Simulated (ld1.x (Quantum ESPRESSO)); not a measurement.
# An RRKJ potential for technetium, from input to tests, part 2 of 2

Aim: build the potential from the settings below, then test how well it stands in for the atom: other configurations, scattering, ghost states and the plane-wave cutoff that it needs.

ld1.x (Quantum ESPRESSO) 7.5; PBEsol, scalar-relativistic. Earlier steps stand in the parts before.

## (3) Configuration tests

Contents of Tc.test.in:

```
 &input
   title='Tc', zed=43., rel=1, dft='PBESOL', iswitch=2,
   config='[Kr] 4d5 5s2 5p0'
 /
 &test
   file_pseudo='Tc.UPF', nconf=8,
   configts(1)='4s2 4p6 4d5 5s2 5p0',
   configts(2)='4s2 4p6 4d5 5s1 5p0',
   configts(3)='4s2 4p6 4d5 5s0 5p0',
   configts(4)='4s2 4p6 4d4 5s0 5p0',
   configts(5)='4s2 4p6 4d5 5s1.5 5p0',
   configts(6)='4s2 4p6 4d3 5s0 5p0',
   configts(7)='4s2 4p6 4d6 5s1 5p0',
   configts(8)='4s2 4p6 4d4 5s2 5p1'
 /
```

Command:

```
$ ld1.x < Tc.test.in > Tc.test.out
```

Tc.test.out, the pseudopotential blocks:

```text
     ---------------------- Testing the pseudopotential ----------------------

     Tc
     scalar relativistic calculation

     atomic number is 43.00   valence charge is 15.00
     dft =PBESOL   lsd =0 sic =0 latt =0  beta=0.20 tr2=1.0E-14
     mesh =1231 r(mesh) = 100.86670 xmin = -7.00 dx = 0.01250

     n l     nl             e AE (Ry)        e PS (Ry)    De AE-PS (Ry)
     1 0     4S   1( 2.00)       -5.38861       -5.38861       -0.00000
     2 1     4P   1( 6.00)       -3.32950       -3.32950        0.00000
     3 2     4D   1( 5.00)       -0.49027       -0.49027        0.00000
     2 0     5S   1( 2.00)       -0.37346       -0.37265       -0.00082
     3 1     5P   1( 0.00)       -0.10128       -0.10154        0.00026

     eps = 7.9E-15  iter = 22

     Etot =   -8566.688916 Ry,   -4283.344458 Ha, -116555.740469 eV
     Etotps =  -184.775096 Ry,     -92.387548 Ha,   -2513.993257 eV

     Ekin =      55.098356 Ry,      27.549178 Ha,     749.651330 eV
     Encl =    -335.765213 Ry,    -167.882607 Ha,   -4568.318452 eV
     Ehrt =     132.006957 Ry,      66.003479 Ha,    1796.046150 eV
     Ecxc =     -43.293685 Ry,     -21.646842 Ha,    -589.040588 eV
     (Ecc =     -23.212574 Ry,     -11.606287 Ha,    -315.823162 eV)
     Epseu=       7.178488 Ry,       3.589244 Ha,      97.668304 eV

     ---------------------- End of pseudopotential test ----------------------

     ---------------------- Testing the pseudopotential ----------------------

     Tc
     scalar relativistic calculation

     atomic number is 43.00   valence charge is 15.00
     dft =PBESOL   lsd =0 sic =0 latt =0  beta=0.20 tr2=1.0E-14
     mesh =1231 r(mesh) = 100.86670 xmin = -7.00 dx = 0.01250

     n l     nl             e AE (Ry)        e PS (Ry)    De AE-PS (Ry)
     1 0     4S   1( 2.00)       -5.94560       -5.95758        0.01199  !
     2 1     4P   1( 6.00)       -3.88753       -3.89889        0.01136  !
     3 2     4D   1( 5.00)       -1.03749       -1.04900        0.01151  !
     2 0     5S   1( 1.00)       -0.84008       -0.86041        0.02032  !
     3 1     5P   1( 0.00)       -0.50251       -0.52683        0.02432  !

     eps = 4.2E-15  iter = 15

     Etot =   -8566.086543 Ry,   -4283.043271 Ha, -116547.544766 eV
     Etotps =  -184.163707 Ry,     -92.081854 Ha,   -2505.674883 eV
     dEtot_ae =       0.602373 Ry
     dEtot_ps =       0.611389 Ry,   Delta E=      -0.009016 Ry

     Ekin =      55.127457 Ry,      27.563728 Ha,     750.047258 eV
     Encl =    -327.335870 Ry,    -163.667935 Ha,   -4453.631400 eV
     Ehrt =     123.858374 Ry,      61.929187 Ha,    1685.179021 eV
     Ecxc =     -42.834766 Ry,     -21.417383 Ha,    -582.796683 eV
     (Ecc =     -23.212574 Ry,     -11.606287 Ha,    -315.823162 eV)
     Epseu=       7.021099 Ry,       3.510550 Ha,      95.526922 eV

     ---------------------- End of pseudopotential test ----------------------

     ---------------------- Testing the pseudopotential ----------------------

     Tc
     scalar relativistic calculation

     atomic number is 43.00   valence charge is 15.00
     dft =PBESOL   lsd =0 sic =0 latt =0  beta=0.20 tr2=1.0E-14
     mesh =1231 r(mesh) = 100.86670 xmin = -7.00 dx = 0.01250

     n l     nl             e AE (Ry)        e PS (Ry)    De AE-PS (Ry)
     1 0     4S   1( 2.00)       -6.58101       -6.60475        0.02374  !
     2 1     4P   1( 6.00)       -4.52292       -4.54540        0.02248  !
     3 2     4D   1( 5.00)       -1.65310       -1.67774        0.02464  !
     2 0     5S   1( 0.00)       -1.34717       -1.39865        0.05148  !
     3 1     5P   1( 0.00)       -0.95185       -1.01333        0.06148  !

     eps = 6.4E-15  iter = 23

     Etot =   -8564.995815 Ry,   -4282.497908 Ha, -116532.704661 eV
     Etotps =  -183.037546 Ry,     -91.518773 Ha,   -2490.352686 eV
     dEtot_ae =       1.693101 Ry
     dEtot_ps =       1.737550 Ry,   Delta E=      -0.044449 Ry

     Ekin =      55.018228 Ry,      27.509114 Ha,     748.561131 eV
     Encl =    -317.720110 Ry,    -158.860055 Ha,   -4322.802309 eV
     Ehrt =     115.203860 Ry,      57.601930 Ha,    1567.428360 eV
     Ecxc =     -42.323778 Ry,     -21.161889 Ha,    -575.844336 eV
     (Ecc =     -23.212574 Ry,     -11.606287 Ha,    -315.823162 eV)
     Epseu=       6.784253 Ry,       3.392127 Ha,      92.304468 eV

     ---------------------- End of pseudopotential test ----------------------

     ---------------------- Testing the pseudopotential ----------------------

     Tc
     scalar relativistic calculation

     atomic number is 43.00   valence charge is 15.00
     dft =PBESOL   lsd =0 sic =0 latt =0  beta=0.20 tr2=1.0E-14
     mesh =1231 r(mesh) = 100.86670 xmin = -7.00 dx = 0.01250

     n l     nl             e AE (Ry)        e PS (Ry)    De AE-PS (Ry)
     1 0     4S   1( 2.00)       -7.61358       -7.63312        0.01954  !
     2 1     4P   1( 6.00)       -5.53615       -5.55522        0.01907  !
     3 2     4D   1( 4.00)       -2.58222       -2.60585        0.02362  !
     2 0     5S   1( 0.00)       -2.02983       -2.09162        0.06179  !
     3 1     5P   1( 0.00)       -1.55725       -1.63450        0.07725  !

     eps = 9.9E-15  iter = 21

     Etot =   -8562.887121 Ry,   -4281.443561 Ha, -116504.014420 eV
     Etotps =  -180.904399 Ry,     -90.452200 Ha,   -2461.329738 eV
     dEtot_ae =       3.801794 Ry
     dEtot_ps =       3.870697 Ry,   Delta E=      -0.068903 Ry

     Ekin =      52.687867 Ry,      26.343933 Ha,     716.854948 eV
     Encl =    -301.834192 Ry,    -150.917096 Ha,   -4106.663386 eV
     Ehrt =     102.653549 Ry,      51.326775 Ha,    1396.672687 eV
     Ecxc =     -41.336977 Ry,     -20.668489 Ha,    -562.418224 eV
     (Ecc =     -23.212574 Ry,     -11.606287 Ha,    -315.823162 eV)
     Epseu=       6.925354 Ry,       3.462677 Ha,      94.224237 eV

     ---------------------- End of pseudopotential test ----------------------

     ---------------------- Testing the pseudopotential ----------------------

     Tc
     scalar relativistic calculation

     atomic number is 43.00   valence charge is 15.00
     dft =PBESOL   lsd =0 sic =0 latt =0  beta=0.20 tr2=1.0E-14
     mesh =1231 r(mesh) = 100.86670 xmin = -7.00 dx = 0.01250

     n l     nl             e AE (Ry)        e PS (Ry)    De AE-PS (Ry)
     1 0     4S   1( 2.00)       -5.65609       -5.66191        0.00581  !
     2 1     4P   1( 6.00)       -3.59759       -3.60312        0.00552  !
     3 2     4D   1( 5.00)       -0.75399       -0.75945        0.00546  !
     2 0     5S   1( 1.50)       -0.60034       -0.60882        0.00848  !
     3 1     5P   1( 0.00)       -0.29369       -0.30434        0.01065  !

     eps = 8.5E-15  iter = 23

     Etot =   -8566.446130 Ry,   -4283.223065 Ha, -116552.437196 eV
     Etotps =  -184.530442 Ry,     -92.265221 Ha,   -2510.664566 eV
     dEtot_ae =       0.242786 Ry
     dEtot_ps =       0.244654 Ry,   Delta E=      -0.001868 Ry

     Ekin =      55.128911 Ry,      27.564455 Ha,     750.067045 eV
     Encl =    -331.719108 Ry,    -165.859554 Ha,   -4513.268381 eV
     Ehrt =     128.023534 Ry,      64.011767 Ha,    1741.848909 eV
     Ecxc =     -43.073293 Ry,     -21.536647 Ha,    -586.042009 eV
     (Ecc =     -23.212574 Ry,     -11.606287 Ha,    -315.823162 eV)
     Epseu=       7.109514 Ry,       3.554757 Ha,      96.729871 eV

     ---------------------- End of pseudopotential test ----------------------

     ---------------------- Testing the pseudopotential ----------------------

     Tc
     scalar relativistic calculation

     atomic number is 43.00   valence charge is 15.00
     dft =PBESOL   lsd =0 sic =0 latt =0  beta=0.20 tr2=1.0E-14
     mesh =1231 r(mesh) = 100.86670 xmin = -7.00 dx = 0.01250

     n l     nl             e AE (Ry)        e PS (Ry)    De AE-PS (Ry)
     1 0     4S   1( 2.00)       -8.75301       -8.76657        0.01356  !
     2 1     4P   1( 6.00)       -6.65066       -6.66472        0.01406  !
     3 2     4D   1( 3.00)       -3.60827       -3.62864        0.02037  !
     2 0     5S   1( 0.00)       -2.78022       -2.84826        0.06804  !
     3 1     5P   1( 0.00)       -2.23619       -2.32448        0.08829  !

     eps = 6.5E-15  iter = 15

     Etot =   -8559.799460 Ry,   -4279.899730 Ha, -116462.004645 eV
     Etotps =  -177.794372 Ry,     -88.897186 Ha,   -2419.015663 eV
     dEtot_ae =       6.889456 Ry
     dEtot_ps =       6.980724 Ry,   Delta E=      -0.091268 Ry

     Ekin =      49.588647 Ry,      24.794324 Ha,     674.687914 eV
     Encl =    -284.116742 Ry,    -142.058371 Ha,   -3865.605205 eV
     Ehrt =      89.847350 Ry,      44.923675 Ha,    1222.435466 eV
     Ecxc =     -40.232060 Ry,     -20.116030 Ha,    -547.385063 eV
     (Ecc =     -23.212574 Ry,     -11.606287 Ha,    -315.823162 eV)
     Epseu=       7.118434 Ry,       3.559217 Ha,      96.851225 eV

     ---------------------- End of pseudopotential test ----------------------

     ---------------------- Testing the pseudopotential ----------------------

     Tc
     scalar relativistic calculation

     atomic number is 43.00   valence charge is 15.00
     dft =PBESOL   lsd =0 sic =0 latt =0  beta=0.20 tr2=1.0E-14
     mesh =1231 r(mesh) = 100.86670 xmin = -7.00 dx = 0.01250

     n l     nl             e AE (Ry)        e PS (Ry)    De AE-PS (Ry)
     1 0     4S   1( 2.00)       -5.16542       -5.17094        0.00551  !
     2 1     4P   1( 6.00)       -3.11710       -3.12199        0.00489
     3 2     4D   1( 6.00)       -0.32992       -0.33395        0.00403
     2 0     5S   1( 1.00)       -0.30876       -0.31480        0.00604  !
     3 1     5P   1( 0.00)       -0.06886       -0.07408        0.00522  !

     eps = 4.5E-15  iter = 20

     Etot =   -8566.756227 Ry,   -4283.378114 Ha, -116556.656287 eV
     Etotps =  -184.841593 Ry,     -92.420796 Ha,   -2514.897984 eV
     dEtot_ae =      -0.067311 Ry
     dEtot_ps =      -0.066496 Ry,   Delta E=      -0.000815 Ry

     Ekin =      56.395807 Ry,      28.197904 Ha,     767.304045 eV
     Encl =    -339.302327 Ry,    -169.651164 Ha,   -4616.443343 eV
     Ehrt =     134.747017 Ry,      67.373508 Ha,    1833.326562 eV
     Ecxc =     -43.562412 Ry,     -21.781206 Ha,    -592.696806 eV
     (Ecc =     -23.212574 Ry,     -11.606287 Ha,    -315.823162 eV)
     Epseu=       6.880323 Ry,       3.440161 Ha,      93.611557 eV

     ---------------------- End of pseudopotential test ----------------------

     ---------------------- Testing the pseudopotential ----------------------

     Tc
     scalar relativistic calculation

     atomic number is 43.00   valence charge is 15.00
     dft =PBESOL   lsd =0 sic =0 latt =0  beta=0.20 tr2=1.0E-14
     mesh =1231 r(mesh) = 100.86670 xmin = -7.00 dx = 0.01250

     n l     nl             e AE (Ry)        e PS (Ry)    De AE-PS (Ry)
     1 0     4S   1( 2.00)       -5.74793       -5.74186       -0.00607  !
     2 1     4P   1( 6.00)       -3.67460       -3.66912       -0.00547  !
     3 2     4D   1( 4.00)       -0.77043       -0.76650       -0.00393
     2 0     5S   1( 2.00)       -0.50434       -0.49733       -0.00700  !
     3 1     5P   1( 1.00)       -0.18474       -0.17745       -0.00729  !

     eps = 9.3E-15  iter = 18

     Etot =   -8566.202885 Ry,   -4283.101442 Ha, -116549.127682 eV
     Etotps =  -184.287535 Ry,     -92.143767 Ha,   -2507.359645 eV
     dEtot_ae =       0.486031 Ry
     dEtot_ps =       0.487561 Ry,   Delta E=      -0.001531 Ry

     Ekin =      53.674430 Ry,      26.837215 Ha,     730.277819 eV
     Encl =    -330.087255 Ry,    -165.043628 Ha,   -4491.065896 eV
     Ehrt =     127.573798 Ry,      63.786899 Ha,    1735.729940 eV
     Ecxc =     -42.871650 Ry,     -21.435825 Ha,    -583.298512 eV
     (Ecc =     -23.212574 Ry,     -11.606287 Ha,    -315.823162 eV)
     Epseu=       7.423143 Ry,       3.711571 Ha,     100.997005 eV

     ---------------------- End of pseudopotential test ----------------------
```

Excitation and ionisation energies from 4s2 4p6 4d5 5s2 5p0, with the error of the potential.

| valence configuration | charge | ΔE all-electron (eV) | error AE − PS (meV) |
| --- | --- | --- | --- |
| 4s2 4p6 4d5 5s1 5p0 | +1 | 8.196 | -123 |
| 4s2 4p6 4d5 5s0 5p0 | +2 | 23.036 | -605 |
| 4s2 4p6 4d4 5s0 5p0 | +3 | 51.726 | -937 |
| 4s2 4p6 4d5 5s1.5 5p0 | +0.5 | 3.303 | -25 |
| 4s2 4p6 4d3 5s0 5p0 | +4 | 93.736 | -1242 |
| 4s2 4p6 4d6 5s1 5p0 | 0 | -0.916 | -11 |
| 4s2 4p6 4d4 5s2 5p1 | 0 | 6.613 | -21 |

## (4) Scattering by logarithmic derivatives

Taken from the files of the generation run. The phase is arctan(r·u′/u) with u = r·R, unwrapped, with energies in Ry. A pole is an energy at which the radial function vanishes at the test radius. The pseudo phase is shifted by a multiple of π to meet the all-electron one at the reference energy. Levels narrower than the energy grid can be missing from the poles. The last column is the largest difference on the grid between −1 and +1 Ry.

```tsv
channel	radius (bohr)	reference (Ry)	poles AE	poles PS	window around the reference with phases within 0.05 rad (Ry)	largest difference near zero (rad)
s	1.79	-5.39	-4.72	-4.72	the whole range	0.001
p	1.79	-3.33	-2.27	-2.27	below 3.7	0.002
d	1.79	-0.49	1.68	1.68	the whole range	0.000
```

Phases (rad) along the scan:

```
E (Ry)    p AE    p PS    s AE    s PS
 -7.00   1.284   1.284   1.153   1.154
 -6.48   1.255   1.255   0.972   0.972
 -5.96   1.214   1.214   0.152   0.153
 -5.44   1.150   1.150  -1.227  -1.227
 -4.92   1.030   1.030  -1.521  -1.521
 -4.40   0.734   0.733  -1.625  -1.625
 -3.88  -0.245  -0.246  -1.683  -1.682
 -3.36  -1.166  -1.166  -1.723  -1.723
 -2.84  -1.445  -1.445  -1.757  -1.756
 -2.32  -1.563  -1.563  -1.788  -1.787
 -1.80  -1.632  -1.632  -1.819  -1.818
 -1.28  -1.681  -1.681  -1.854  -1.853
 -0.76  -1.720  -1.720  -1.893  -1.892
 -0.24  -1.756  -1.756  -1.942  -1.941
  0.28  -1.792  -1.793  -2.004  -2.003
  0.80  -1.830  -1.831  -2.090  -2.088
  1.32  -1.874  -1.877  -2.213  -2.213
  1.84  -1.927  -1.932  -2.405  -2.407
  2.36  -1.997  -2.006  -2.713  -2.721
  2.88  -2.094  -2.110  -3.164  -3.183
  3.40  -2.239  -2.271  -3.634  -3.659
  3.92  -2.472  -2.537  -3.974  -3.997
  4.44  -2.850  -2.971  -4.185  -4.205
  4.96  -3.357  -3.507  -4.320  -4.337
```

## (5) Plane-wave convergence, by spherical Bessel functions

This step uses the generator's waves and projectors in a separate script. Basis: spherical Bessel functions vanishing at 20 bohr, q² up to the cutoff; potential fixed at the reference.

All-electron valence levels (Ry): 4s -5.3886, 5s -0.3735, 4p -3.3295, 5p -0.1013, 4d -0.4903. The lowest levels of each channel (Ry) by cutoff; the last column sums, over occupied levels, occupation times the distance from the level at 400 Ry. A positive value at high cutoff is not a bound level.

```
cutoff (Ry)     s #1     s #2     p #1     p #2     d #1    f #1  Σ f·Δε (mRy)
          8  -4.6203  -0.3031  -2.3445  -0.0490  -0.0191  0.1090        9942.0
         15  -4.7307  -0.3090  -2.9028  -0.0775  -0.2142  0.1090        5383.9
         25  -5.1143  -0.3418  -2.9269  -0.0794  -0.4114  0.1090        3420.7
         40  -5.3656  -0.3695  -2.9705  -0.0811  -0.4853  0.1090        2231.6
         55  -5.3878  -0.3725  -2.9790  -0.0814  -0.4901  0.1090        2106.0
         90  -5.3886  -0.3726  -3.1027  -0.0883  -0.4902  0.1090        1361.3
        120  -5.3886  -0.3726  -3.2620  -0.0975  -0.4903  0.1090         405.6
        180  -5.3887  -0.3726  -3.3280  -0.1014  -0.4903  0.1090           9.7
        260  -5.3887  -0.3726  -3.3293  -0.1015  -0.4903  0.1090           1.9
        300  -5.3887  -0.3726  -3.3295  -0.1015  -0.4903  0.1090           0.6
        400  -5.3887  -0.3726  -3.3296  -0.1015  -0.4903  0.1090           0.0
```

The sum stays within 10 mRy from 180 Ry and within 1 mRy from 300 Ry. The sum leaves out empty levels, which can need more. Ghost test: no level below the all-electron spectrum of its channel (s, p, d, f tested).

## (6) Summary of results

What follows sums up all 2 parts.

| quantity | value |
| --- | --- |
| cutoffs for 10 and 1 mRy, occupied levels | 180 Ry and 300 Ry |
| bound ghosts | none found |
| largest miss of a reference level | 11 meV (5s) |
| largest test error (AE − PS) | -1242 meV, for 4s2 4p6 4d3 5s0 5p0 |
| largest phase difference near zero energy, channels read | 0.002 rad |

**Reading.** The worst unpolarised test, 4s2 4p6 4d3 5s0 5p0, is off by 1242 meV on 93.7 eV; by total energies transferability rates as poor. That test lies far up in energy; among those under 40 eV, nearer to bonding, the largest error is 605 meV. It counts as very hard, with 180 Ry needed at the looser tolerance. The slowest occupied level is 4p: taken alone it needs 200 Ry to come within 1 mRy, against 55 Ry for 4s. The Bessel-basis test finds no level below the valence levels. Near zero energy the phases of the channels with partial waves agree within 0.002 rad. All of this concerns the isolated atom, not yet a solid.

Run time: the run behind this took 2.9 s (wall time) on one thread of Intel Xeon Platinum 8488C. The machine was shared with other jobs, which can slow a run.
